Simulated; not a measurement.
# interstitial Li in Zn: molecular dynamics, part 2 of 3

The plan is to see whether the interstitial stays in its void or moves on. The start is relaxed first. Runs: 160 steps of 1 fs at constant energy, with velocities drawn for 3000 K; 240 steps of 1 fs under a Nosé-Hoover thermostat at 2100 K. The host cell (hcp) has 12 atoms; the extra atom is the last.

DFT PBE, plane waves, PAW, scalar-relativistic, no spin polarisation. Earlier steps stand in the parts before.

### 5 The output, continued: dynamics from the start

The log, continued, shortened:

```text
md step    40: t =    40.00 fs  T =  1493.9 K  F+E_penalty+E_count = -40030.28130022 eV  E_kin = 2.317212 eV  conserved = -40027.96408814 eV  (8 SCF iters)
[...]
md step    60: t =    60.00 fs  T =  1535.4 K  F+E_penalty+E_count = -40030.34599216 eV  E_kin = 2.381558 eV  conserved = -40027.96443416 eV  (8 SCF iters)
[...]
  atom   4  Zn     0.53859546    -0.10704079    -0.39720517
  atom   5  Zn     0.40421391    -1.03555732     0.79088557
  atom   6  Zn    -0.55718673    -0.04450793    -0.99810254
  atom   7  Zn    -0.67875414    -0.19899028     0.76825808
  atom   8  Zn     0.28022959     2.78419092    -0.91090221
[...]
--- MD trajectory: 160 steps, t = 0.0 → 160.0 fs ---
  final state: T = 1514.7 K   F+E_penalty+E_count = -40030.31406592 eV   E_kin = 2.349538 eV
  conserved energy: peak-to-peak 7.246e-4 eV (5.574e-5 eV/atom) over 160.0 fs
```

Run time: 10 min. Hardware: 1 thread of Arm Neoverse V2, shared host; peak memory 0.54 GiB.

### 6 The trajectory

The trajectory, every 12 steps (energies from step 0); msd is the mean square displacement from the start, the centre of mass held:

```
time (fs)  T (K)  potential energy change (meV/atom)  total energy change (meV/atom)  msd Li (Å²)  msd Zn (Å²)
      0.0   3000                                 0.0                            0.00        0.000        0.000
     12.0   2719                                33.5                            0.01        0.081        0.015
     24.0   2104                               107.0                            0.03        0.210        0.056
     36.0   1590                               168.2                            0.05        0.263        0.111
     48.0   1427                               187.7                            0.04        0.322        0.166
     60.0   1535                               174.8                            0.02        0.483        0.219
     72.0   1586                               168.8                            0.02        0.765        0.272
     84.0   1607                               166.2                            0.03        1.132        0.327
     96.0   1636                               162.7                            0.00        1.461        0.387
    108.0   1327                               199.7                            0.02        1.550        0.449
    120.0   1054                               232.2                            0.05        1.423        0.498
    132.0   1303                               202.4                            0.01        1.366        0.523
    144.0   1494                               179.7                            0.01        1.458        0.535
    156.0   1499                               179.1                            0.02        1.531        0.549
    160.0   1515                               177.2                            0.01        1.537        0.555
```

time (fs), T (K) and a bar:
```
      0.0       3000 ##############################
      7.0       2899 ############################
     14.0       2628 ########################
     21.0       2264 ###################
     28.0       1903 #############
     35.0       1621 #########
     42.0       1462 ######
     49.0       1430 ######
     56.0       1489 #######
     63.0       1564 ########
     70.0       1588 ########
     77.0       1579 ########
     83.0       1600 ########
     90.0       1650 #########
     97.0       1624 #########
    104.0       1461 ######
    111.0       1225 ##
    118.0       1065 
    125.0       1107 #
    132.0       1303 ####
    139.0       1462 ######
    146.0       1494 #######
    153.0       1490 #######
    160.0       1515 #######
```

### 7 Frames from the trajectory

Positions (Å) and forces (eV/Å):

```xyz
13
Lattice="5.320 0.000 0.000 -3.990 6.911 0.000 0.000 0.000 4.937" Properties=species:S:1:pos:R:3:forces:R:3 pbc="T T T" time_fs=20.0 T=2318 dE=1.0579
Zn    0.087   -0.012    0.160   -0.361   -0.404   -0.681
Zn   -0.100    1.272    2.353    0.515    0.000    0.022
Zn   -1.177    2.291   -0.576   -0.663   -0.025    0.345
Zn   -1.217    4.088    2.351    0.039   -0.984   -0.355
Zn   -2.417    4.721   -0.475   -0.445   -0.052    0.973
Zn   -2.861    5.869    2.270   -1.121   -0.113    0.195
Zn    2.787   -0.272    0.760    0.289    0.798   -1.181
Zn    3.045    2.160    1.800   -0.485   -0.945   -1.137
Zn    1.187    2.284    0.114    0.413    0.131    0.936
Zn    1.274    3.515    2.804   -0.170    0.283   -0.242
Zn    0.113    4.442    0.144    0.231    0.954    0.058
Zn   -0.134    5.987    2.753    1.474    1.209    1.349
Li    2.119    0.917    3.536    0.285   -0.852   -0.282
13
Lattice="5.320 0.000 0.000 -3.990 6.911 0.000 0.000 0.000 4.937" Properties=species:S:1:pos:R:3:forces:R:3 pbc="T T T" time_fs=40.0 T=1494 dE=2.3368
Zn    0.142   -0.140    0.279   -0.454   -0.410   -0.986
Zn   -0.263    1.153    2.331    0.661    0.117   -0.178
Zn   -1.011    2.239   -0.647   -1.423    0.060    0.448
Zn   -1.224    4.146    2.373    0.251   -1.641   -0.338
Zn   -2.336    4.739   -0.579   -0.695   -0.534    2.289
Zn   -2.781    5.966    2.463   -1.729    0.182   -0.612
Zn    2.703   -0.201    0.711    0.356    0.903   -1.166
Zn    3.089    2.405    1.665   -1.076   -1.842   -1.679
Zn    1.155    2.222    0.165    1.107   -0.423    0.954
Zn    1.212    3.475    2.876   -0.109    0.290   -0.355
Zn    0.090    4.385    0.190    0.345    1.126    0.131
Zn   -0.204    5.954    2.646    2.739    2.171    1.460
Li    2.277    0.953    3.384    0.027    0.003    0.031
13
Lattice="5.320 0.000 0.000 -3.990 6.911 0.000 0.000 0.000 4.937" Properties=species:S:1:pos:R:3:forces:R:3 pbc="T T T" time_fs=60.0 T=1535 dE=2.2721
Zn    0.169   -0.292    0.342   -0.609   -0.198   -1.047
Zn   -0.387    1.047    2.297    0.991    1.652   -0.688
Zn   -0.923    2.191   -0.692   -1.126    0.239    0.398
Zn   -1.214    4.124    2.379    0.637    0.020    0.490
Zn   -2.294    4.725   -0.554   -0.625   -0.953    2.177
Zn   -2.796    6.070    2.623   -0.859   -0.161   -0.871
Zn    2.640   -0.081    0.599    0.657    0.308   -0.193
Zn    3.073    2.546    1.436   -0.471   -1.606   -1.135
Zn    1.178    2.140    0.269    0.034   -0.428    0.175
Zn    1.147    3.452    2.927    0.341    0.195   -0.364
Zn    0.087    4.391    0.244    0.494    0.640    0.050
Zn   -0.131    6.028    2.620    0.840   -0.416    0.874
Li    2.451    0.985    3.233   -0.304    0.708    0.135
13
Lattice="5.320 0.000 0.000 -3.990 6.911 0.000 0.000 0.000 4.937" Properties=species:S:1:pos:R:3:forces:R:3 pbc="T T T" time_fs=80.0 T=1584 dE=2.1962
Zn    0.162   -0.454    0.345   -0.455    0.396   -0.631
Zn   -0.451    1.041    2.221    1.235    3.067   -1.265
Zn   -0.897    2.155   -0.716   -0.017    0.114    0.048
Zn   -1.176    4.091    2.409   -0.549    0.108    0.493
Zn   -2.288    4.659   -0.409   -0.432   -0.568    0.716
Zn   -2.857    6.164    2.738    0.694   -0.554   -0.151
Zn    2.617    0.056    0.472    0.962   -0.634    0.212
Zn    3.043    2.603    1.149    1.938    0.428    0.829
Zn    1.193    2.031    0.381   -2.735   -0.428   -0.744
Zn    1.100    3.441    2.957    0.697    0.385   -0.302
Zn    0.113    4.434    0.300    0.349    0.003   -0.087
Zn   -0.009    6.081    2.652   -1.274   -2.139    1.004
Li    2.461    1.324    3.138   -0.413   -0.176   -0.121
13
Lattice="5.320 0.000 0.000 -3.990 6.911 0.000 0.000 0.000 4.937" Properties=species:S:1:pos:R:3:forces:R:3 pbc="T T T" time_fs=100.0 T=1570 dE=2.2182
Zn    0.131   -0.589    0.312    0.090    1.570    0.040
Zn   -0.452    1.192    2.079   -0.222    0.538   -0.228
Zn   -0.876    2.123   -0.742    0.442   -0.536   -1.331
Zn   -1.168    4.065    2.468   -1.416   -0.024    0.278
Zn   -2.308    4.566   -0.221   -0.200    1.278   -0.981
Zn   -2.884    6.227    2.839    1.122   -0.542   -0.105
Zn    2.649    0.158    0.354    1.003   -1.214    0.119
Zn    3.099    2.668    0.905    0.056   -0.633    2.268
Zn    1.075    1.902    0.460   -0.623    0.439   -0.385
Zn    1.092    3.456    2.969    0.530    1.024   -0.229
Zn    0.156    4.476    0.352   -0.370   -0.878   -0.034
Zn    0.053    6.030    2.738   -0.889   -0.157    0.538
Li    2.302    1.574    3.002    0.477   -0.864    0.049
13
Lattice="5.320 0.000 0.000 -3.990 6.911 0.000 0.000 0.000 4.937" Properties=species:S:1:pos:R:3:forces:R:3 pbc="T T T" time_fs=120.0 T=1054 dE=3.0188
Zn    0.102   -0.634    0.281    0.203    2.188    0.551
Zn   -0.470    1.378    1.935   -2.173   -1.717    2.369
Zn   -0.834    2.063   -0.841    0.054   -0.583   -1.475
Zn   -1.239    4.038    2.543   -1.330    0.024    0.073
Zn   -2.340    4.551   -0.088   -0.113    2.939   -1.713
Zn   -2.849    6.259    2.932    0.637   -0.570   -0.547
Zn    2.738    0.192    0.245    0.559   -1.023    0.184
Zn    3.166    2.690    0.793   -1.276   -2.447    2.574
Zn    0.932    1.798    0.501    3.805    1.230   -2.065
Zn    1.118    3.525    2.968    0.691    0.522   -0.171
Zn    0.178    4.468    0.403   -0.872   -1.389    0.190
Zn    0.061    5.963    2.856   -0.423    0.807    0.017
Li    2.337    1.437    2.879    0.237    0.021    0.011
13
Lattice="5.320 0.000 0.000 -3.990 6.911 0.000 0.000 0.000 4.937" Properties=species:S:1:pos:R:3:forces:R:3 pbc="T T T" time_fs=140.0 T=1473 dE=2.3683
Zn    0.081   -0.558    0.281   -0.523    1.358    0.914
Zn   -0.587    1.471    1.896    0.509   -2.508   -0.440
Zn   -0.787    1.973   -1.008   -0.131    0.233    1.988
Zn   -1.385    4.014    2.623   -0.566    0.222   -0.200
Zn   -2.376    4.682   -0.043    0.463    0.181   -0.163
Zn   -2.777    6.257    2.993   -0.018   -0.487   -0.909
Zn    2.860    0.165    0.148    0.104   -0.795    0.386
Zn    3.162    2.596    0.814   -1.295    0.536   -0.215
Zn    0.978    1.760    0.439    2.324    0.804   -1.123
Zn    1.182    3.625    2.956    0.345    0.037   -0.164
Zn    0.154    4.385    0.464   -0.420   -0.639    0.185
Zn    0.043    5.938    2.976   -0.235    0.563   -0.360
Li    2.486    1.280    2.767   -0.558    0.496    0.102
13
Lattice="5.320 0.000 0.000 -3.990 6.911 0.000 0.000 0.000 4.937" Properties=species:S:1:pos:R:3:forces:R:3 pbc="T T T" time_fs=160.0 T=1515 dE=2.3040
Zn    0.035   -0.404    0.333   -0.123   -0.128    0.628
Zn   -0.684    1.419    1.842    2.134   -2.198   -1.632
Zn   -0.744    1.894   -1.069    0.098    0.674    2.830
Zn   -1.562    4.000    2.690    0.539   -0.107   -0.397
Zn   -2.388    4.835   -0.011    0.404   -1.036    0.791
Zn   -2.705    6.228    3.001   -0.557   -0.044   -0.998
Zn    2.986    0.093    0.074   -0.679   -0.199    0.768
Zn    3.090    2.529    0.834    0.280    2.784   -0.911
Zn    1.155    1.769    0.305   -1.208    0.064   -0.595
Zn    1.264    3.729    2.935   -0.427   -0.070   -0.034
Zn    0.104    4.263    0.535   -0.065    0.005    0.010
Zn    0.011    5.944    3.074    0.025   -0.006   -0.853
Li    2.365    1.363    2.730   -0.421    0.260    0.392
```

Reading of run 1. The temperature starts at 3000 K and averages 1412 K in the second half, where it ranges from 1054 to 1655 K; a mean near half the start is what vibrations about a minimum give, since they share energy equally between motion and strain. The total energy strays from its start by at most 0.05 meV/atom, under 0.1 % of the mean kinetic energy, which is good for a step of 1 fs. The atom that moves most swings out by 1.37 Å (the median distance to the nearest neighbour, bonds to H left out, is 2.46 Å), and none ends a neighbour distance from its start. The interstitial Li13 strays up to 1.26 Å from where this run began and ends 1.25 Å from it (the host's drift taken out).

### 8 Run 2

240 steps of 1 fs under a Nosé-Hoover thermostat at 2100 K, starting from the last frame of an earlier run, with new velocities.

File input.yaml:

```yaml
accuracy: low
crystal:
  lattice:
    - [5.32, 0.0, 0.0]
    - [-3.99, 6.910883, 0.0]
    - [0.0, 0.0, 4.93696]
  atoms:
    - { symbol: Zn, position: [-0.03734381, -0.05846608, 0.06736133] }
    - { symbol: Zn, position: [0.02547352, 0.2053334, 0.3731335] }
    - { symbol: Zn, position: [0.06566833, 0.27412233, -0.21660834] }
    - { symbol: Zn, position: [0.14044097, 0.57880091, 0.544896] }
    - { symbol: Zn, position: [0.07573895, 0.69956357, -0.00228739] }
    - { symbol: Zn, position: [0.16736743, 0.90115628, 0.60790155] }
    - { symbol: Zn, position: [0.57145867, 0.01348109, 0.01496889] }
    - { symbol: Zn, position: [0.85527314, 0.36592486, 0.16886115] }
    - { symbol: Zn, position: [0.40902521, 0.25591283, 0.06187316] }
    - { symbol: Zn, position: [0.64220578, 0.53954297, 0.59455163] }
    - { symbol: Zn, position: [0.48222118, 0.61692168, 0.10832181] }
    - { symbol: Zn, position: [0.64715174, 0.86012131, 0.6226374] }
    - { symbol: Li, position: [0.59256306, 0.19726699, 0.5529471] }
basis:
  ecutwfc: 420.0
kpoints:
  mp_grid: { grid: [2, 2, 2] }
hamiltonian:
  xc: pbe
scf:
  occupations: { method: fermi_dirac, width: 0.15 }
  lower_state_search: "off"
md:
  timestep: 1
  n_steps: 240
  ensemble: nvt_nose_hoover
  temperature: 2100.0
  initial_velocities: maxwell_boltzmann
  seed: 510600
  nose_hoover: { tau: 200.0, chain_length: 3 }
```

The run is started by

```
$ dft run input.yaml --threads 1 --pin off --max-ram 3072MiB --backend cpu --events-out ev --progress --plain --runs-dir out
```

Output, shortened:

```text
Warning: md: disabling space-group detection — thermal motion breaks the input geometry's symmetry, so no spatial operation reduces the k-mesh or symmetrises the density; time reversal is kept, so that k and −k are solved as one point where they differ and the mesh holds both, and exact [...]
Warning: RAYON_NUM_THREADS=1 ignored (pool sized by the plan → 1); use --threads N
band count auto-derived: 91 (N_el = 147.0; filled up to band 74; 89 by the electrons, moments and atoms)
[...]
[... 2 set-up lines as earlier in the session ...]
[...]
md step    20: t =    20.00 fs  T =  1428.4 K  F+E_penalty+E_count = -40029.26906214 eV  E_kin = 2.215651 eV  conserved = -40027.05630702 eV  (8 SCF iters)
[...]
md step    30: t =    30.00 fs  T =  1349.7 K  F+E_penalty+E_count = -40029.14144402 eV  E_kin = 2.093583 eV  conserved = -40027.05630712 eV  (8 SCF iters)
[...]
md step    38: t =    38.00 fs  T =  1435.8 K  F+E_penalty+E_count = -40029.26762400 eV  E_kin = 2.227051 eV  conserved = -40027.05626453 eV  (3 SCF iters)
md step    39: t =    39.00 fs  T =  1456.4 K  F+E_penalty+E_count = -40029.29856782 eV  E_kin = 2.259117 eV  conserved = -40027.05626060 eV  (3 SCF iters)
```

### 9 The output, continued: dynamics from the last frame of the run before

Output, continued, shortened:

```text
md step    40: t =    40.00 fs  T =  1479.4 K  F+E_penalty+E_count = -40029.33300722 eV  E_kin = 2.294729 eV  conserved = -40027.05625918 eV  (8 SCF iters)
[...]
md step    60: t =    60.00 fs  T =  2112.4 K  F+E_penalty+E_count = -40030.28000793 eV  E_kin = 3.276662 eV  conserved = -40027.05665362 eV  (8 SCF iters)
[...]
  atom   4  Zn     1.75752427    -0.69060850     0.70617520
  atom   5  Zn     0.31791716    -0.04342003    -0.79759747
  atom   6  Zn    -1.90621649     0.82356255     1.29887624
  atom   7  Zn    -0.16992409     1.16748260    -0.99038784
  atom   8  Zn     0.00845759    -0.03211567     0.67679112
[...]
--- MD trajectory: 240 steps, t = 0.0 → 240.0 fs ---
  final state: T = 2479.6 K   F+E_penalty+E_count = -40030.25154716 eV   E_kin = 3.846109 eV
  conserved energy: peak-to-peak 6.898e-4 eV (5.306e-5 eV/atom) over 240.0 fs
```

It took 16 min on 1 thread of Arm Neoverse V2, shared host; peak memory 0.58 GiB.

(Continued in part 3 of 3.)
